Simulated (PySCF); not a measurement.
# C2H8AsB: NMR shieldings, spin-spin couplings, relativistic core levels, part 2 of 2

PySCF 2.14.0. Atoms count from 0. The steps go on from the part before.

### Step 7. NMR shieldings: PBE0/pcJ-1 As:dyall-v2z, non-relativistic

What the job is given:

```
{"job": {"kind": "hnmr", "xc": "PBE0", "basis": {"default": "pcJ-1", "As": "dyall-v2z"}, "rel": "nr"}, "charge": 0, "multiplicity": 1}
B      2.609694    -0.324693     0.380982
As     0.938338     0.652149     0.715334
C     -0.506156    -0.393902    -0.131704
C     -1.852801     0.303512    -0.049104
H      3.645426     0.288223     0.286575
H      2.622299    -1.531260     0.454828
H      1.054154     1.821057    -0.243853
H     -0.520762    -1.352173     0.411383
H     -0.233710    -0.616458    -1.173378
H     -2.644862    -0.316964    -0.497854
H     -1.844921     1.264802    -0.586961
H     -2.138440     0.511020     0.993614
```

With the program's defaults for keys left out, this is: PBE0/pcJ-1 As:dyall-v2z GIAO NMR shielding, non-relativistic, Gaussian nuclei, gas phase.

The program printed:

```text
non-relativistic SCF
coarse grid: 42648 points
cycle   1  E = -2341.2815805621  dE = -1.532e+01  |g| = 1.897e+00  |ddm| = 2.606e+00
cycle   2  E = -2341.2728941627  dE =  8.686e-03  |g| = 9.957e-01  |ddm| = 5.247e-01
cycle   3  E = -2341.3094678069  dE = -3.657e-02  |g| = 4.965e-01  |ddm| = 4.678e-01
cycle   4  E = -2341.3277202105  dE = -1.825e-02  |g| = 5.091e-02  |ddm| = 2.340e-01
cycle   5  E = -2341.3282830666  dE = -5.629e-04  |g| = 1.229e-02  |ddm| = 5.432e-02
cycle   6  E = -2341.3283174643  dE = -3.440e-05  |g| = 2.856e-03  |ddm| = 9.681e-03
cycle   7  E = -2341.3283194642  dE = -2.000e-06  |g| = 5.411e-04  |ddm| = 3.372e-03
final grid: 89680 points
cycle   8  E = -2341.3283449227  dE =  3.618e-08  |g| = 7.630e-04  |ddm| = 1.760e-03
cycle   9  E = -2341.3283447308  dE =  1.919e-07  |g| = 1.137e-03  |ddm| = 1.841e-03
cycle  10  E = -2341.3283450947  dE = -3.639e-07  |g| = 6.261e-05  |ddm| = 1.076e-03
cycle  11  E = -2341.3283450955  dE = -7.458e-10  |g| = 6.961e-06  |ddm| = 5.278e-05
converged SCF energy = -2341.3283450955
check of the scalar solution
cycle   1  E = -2341.3283450955  dE = -2.341e+03  |FDS-SDF| = 6.961e-06
cycle   2  E = -2341.3283450955  dE =  4.547e-13  |FDS-SDF| = 7.264e-06
converged, E = -2341.3283450955

Field gradients (au) and densities at the nuclei (bohr^-3)
atom        Vxx        Vyy        Vzz        centre      nuclear mean
  0 B     -0.2183    -0.3040     0.5223         70.730         70.729
  1 As     0.3390     1.8578    -2.1968      24443.126      24426.505
  2 C     -0.0414    -0.0980     0.1394        125.164        125.162
  3 C     -0.0310    -0.0411     0.0721        125.140        125.137
  4 H     -0.0877    -0.1117     0.1994          0.450          0.450
  5 H     -0.0870    -0.1110     0.1979          0.450          0.450
  6 H     -0.0692    -0.0888     0.1580          0.404          0.404
  7 H     -0.1367    -0.1440     0.2807          0.472          0.472
  8 H     -0.1385    -0.1462     0.2846          0.474          0.474
  9 H     -0.1371    -0.1461     0.2831          0.473          0.473
 10 H     -0.1356    -0.1462     0.2818          0.474          0.474
 11 H     -0.1360    -0.1460     0.2821          0.474          0.474

Core orbital energies (eV)
atom   shell        mean    spread
  1 As 1s       -11596.040   0.000
  1 As 2s        -1467.232   0.000
  1 As 3s         -191.678   0.000
  1 As 4s          -18.497   0.000
  1 As 2p        -1310.602   0.034
  1 As 3p         -138.334   0.136
  1 As 3d          -44.785   0.163

Shielding tensors (ppm)
atom      isotropic    diamagn.    paramagn.     s11        s22        s33       span
  0 B        -1.60      194.05     -195.65    -126.41     -13.36     134.96     261.37
  1 As     1459.22     2878.56    -1419.34    1194.40    1477.47    1705.78     511.39
  2 C       167.58      248.77      -81.18     147.09     171.85     183.80      36.71
  3 C       168.52      245.94      -77.42     155.37     163.29     186.90      31.53
  4 H        22.01       28.43       -6.42      11.74      26.48      27.81      16.07
  5 H        22.04       28.84       -6.80      11.00      26.50      28.61      17.61
  6 H        26.97       29.47       -2.51      20.12      23.98      36.80      16.68
  7 H        29.69       31.25       -1.56      24.15      28.31      36.62      12.48
  8 H        28.91       31.17       -2.26      22.46      28.63      35.63      13.17
  9 H        29.90       28.39        1.51      24.64      27.14      37.91      13.27
 10 H        30.40       29.16        1.24      25.56      29.04      36.59      11.03
 11 H        30.08       28.84        1.24      26.00      28.40      35.85       9.85
```

Run time: 36 s. Hardware: 1 thread of Intel Xeon Platinum 8488C, shared host; peak memory 1.2 GiB.

### Step 8. Spin-spin couplings: PBE0/pcJ-1 As:dyall-v2z, non-relativistic

The job, as its differences from that of step 7:

```diff
@@ -1,2 +1,2 @@
-{"job": {"kind": "hnmr", "xc": "PBE0", "basis": {"default": "pcJ-1", "As": "dyall-v2z"}, "rel": "nr"}, "charge": 0, "multiplicity": 1}
+{"job": {"kind": "hj", "xc": "PBE0", "basis": {"default": "pcJ-1", "As": "dyall-v2z"}, "rel": "nr", "atoms": [1]}, "charge": 0, "multiplicity": 1}
 B      2.609694    -0.324693     0.380982
```

Method: PBE0/pcJ-1 As:dyall-v2z indirect spin-spin coupling, non-relativistic, Gaussian nuclei, gas phase.

The program printed:

```text
non-relativistic SCF
coarse grid: 42648 points
cycle   1  E = -2341.2815805621  dE = -1.532e+01  |g| = 1.897e+00  |ddm| = 2.606e+00
cycle   2  E = -2341.2728941627  dE =  8.686e-03  |g| = 9.957e-01  |ddm| = 5.247e-01
cycle   3  E = -2341.3094678069  dE = -3.657e-02  |g| = 4.965e-01  |ddm| = 4.678e-01
cycle   4  E = -2341.3277202105  dE = -1.825e-02  |g| = 5.091e-02  |ddm| = 2.340e-01
cycle   5  E = -2341.3282830666  dE = -5.629e-04  |g| = 1.229e-02  |ddm| = 5.432e-02
cycle   6  E = -2341.3283174643  dE = -3.440e-05  |g| = 2.856e-03  |ddm| = 9.681e-03
cycle   7  E = -2341.3283194642  dE = -2.000e-06  |g| = 5.411e-04  |ddm| = 3.372e-03
final grid: 89680 points
cycle   8  E = -2341.3283449227  dE =  3.618e-08  |g| = 7.630e-04  |ddm| = 1.760e-03
cycle   9  E = -2341.3283447308  dE =  1.919e-07  |g| = 1.137e-03  |ddm| = 1.841e-03
cycle  10  E = -2341.3283450947  dE = -3.639e-07  |g| = 6.261e-05  |ddm| = 1.076e-03
cycle  11  E = -2341.3283450955  dE = -7.458e-10  |g| = 6.961e-06  |ddm| = 5.278e-05
converged SCF energy = -2341.3283450955
two-component SCF
cycle   1  E = -2341.3283450955  dE = -2.341e+03  |FDS-SDF| = 6.961e-06
cycle   2  E = -2341.3283450955  dE = -3.183e-12  |FDS-SDF| = 7.264e-06
converged, E = -2341.3283450955

Indirect spin-spin couplings
  i        j     bonds      J/Hz   K/1e19 T2/J   anisotropy/Hz
  1  75As   0  11B    1       14.68       22.16       136.9
  1  75As   2  13C    1      -28.27      -54.46       105.0
  1  75As   3  13C    2       11.72       22.58        -2.5
  1  75As   4   1H    2       -2.03       -0.98        -5.7
  1  75As   5   1H    2       -3.13       -1.52        -6.6
  1  75As   6   1H    1      117.02       56.70       142.5
  1  75As   7   1H    2       15.12        7.33       -16.7
  1  75As   8   1H    2      -11.29       -5.47         4.2
  1  75As   9   1H    3       40.32       19.54        12.4
  1  75As  10   1H    3        8.32        4.03        -1.2
  1  75As  11   1H    3        5.32        2.58         1.7
```

Run time: 57 s. Hardware: 1 thread of Intel Xeon Platinum 8488C, shared host; peak memory 1 GiB.

### Step 9. Shieldings side by side

```tsv
run	As1	C2	B0	C3	H4	H6	H5	time
step 3, PBE0/pcJ-1 As:dyall-v2z, spin–orbit	1652.7	170.6	-0.3	169.5	21.5	27.3	21.6	1.8 min
step 6, PBE0/pcJ-1 As:dyall-v2z, spin-free	1448.4	165.8	-2.9	168.5	21.9	26.9	22.0	37 s
step 7, PBE0/pcJ-1 As:dyall-v2z, non-relativistic	1459.2	167.6	-1.6	168.5	22.0	27.0	22.0	36 s
```

### Step 10. What came out

What follows sums up all 2 parts.

```
                                                                     quantity                                        value
                                                                  point group                                           C1
                                         rotational constants (main isotopes)                        12.40, 2.63, 2.29 GHz
energy from spin-orbit coupling (step 3, PBE0/pcJ-1 As:dyall-v2z, spin–orbit)                                   -0.0527 Eh
                     shieldings (step 3, PBE0/pcJ-1 As:dyall-v2z, spin–orbit)  B0 -0.3, As1 1652.7, C2 170.6, C3 169.5 ppm
energy from spin-orbit coupling (step 4, PBE0/pcJ-1 As:dyall-v2z, spin–orbit)                                   -0.0527 Eh
       largest reduced coupling (step 4, PBE0/pcJ-1 As:dyall-v2z, spin–orbit)      As1–C2: J = -41.6 Hz, K = -80·10¹⁹ T²/J
       As1 3d5/2 binding energy (step 5, PBE0/pcJ-1 As:dyall-v2z, spin–orbit)                       48.0 eV, 3d3/2 48.7 eV
energy from spin-orbit coupling (step 5, PBE0/pcJ-1 As:dyall-v2z, spin–orbit)                                   -0.0527 Eh
                      shieldings (step 6, PBE0/pcJ-1 As:dyall-v2z, spin-free)  B0 -2.9, As1 1448.4, C2 165.8, C3 168.5 ppm
               shieldings (step 7, PBE0/pcJ-1 As:dyall-v2z, non-relativistic)  B0 -1.6, As1 1459.2, C2 167.6, C3 168.5 ppm
 largest reduced coupling (step 8, PBE0/pcJ-1 As:dyall-v2z, non-relativistic)       As1–H6: J = 117.0 Hz, K = 57·10¹⁹ T²/J
```

Relaxing lowered the energy by 0.180 eV in 6 steps; the close pair that moved most is B0–H5, from 1.142 to 1.209 Å. In step 3, As1 has the widest tensor, 574 ppm. As1 moves most between the runs, by 204 ppm; the labels say what changes from run to run.
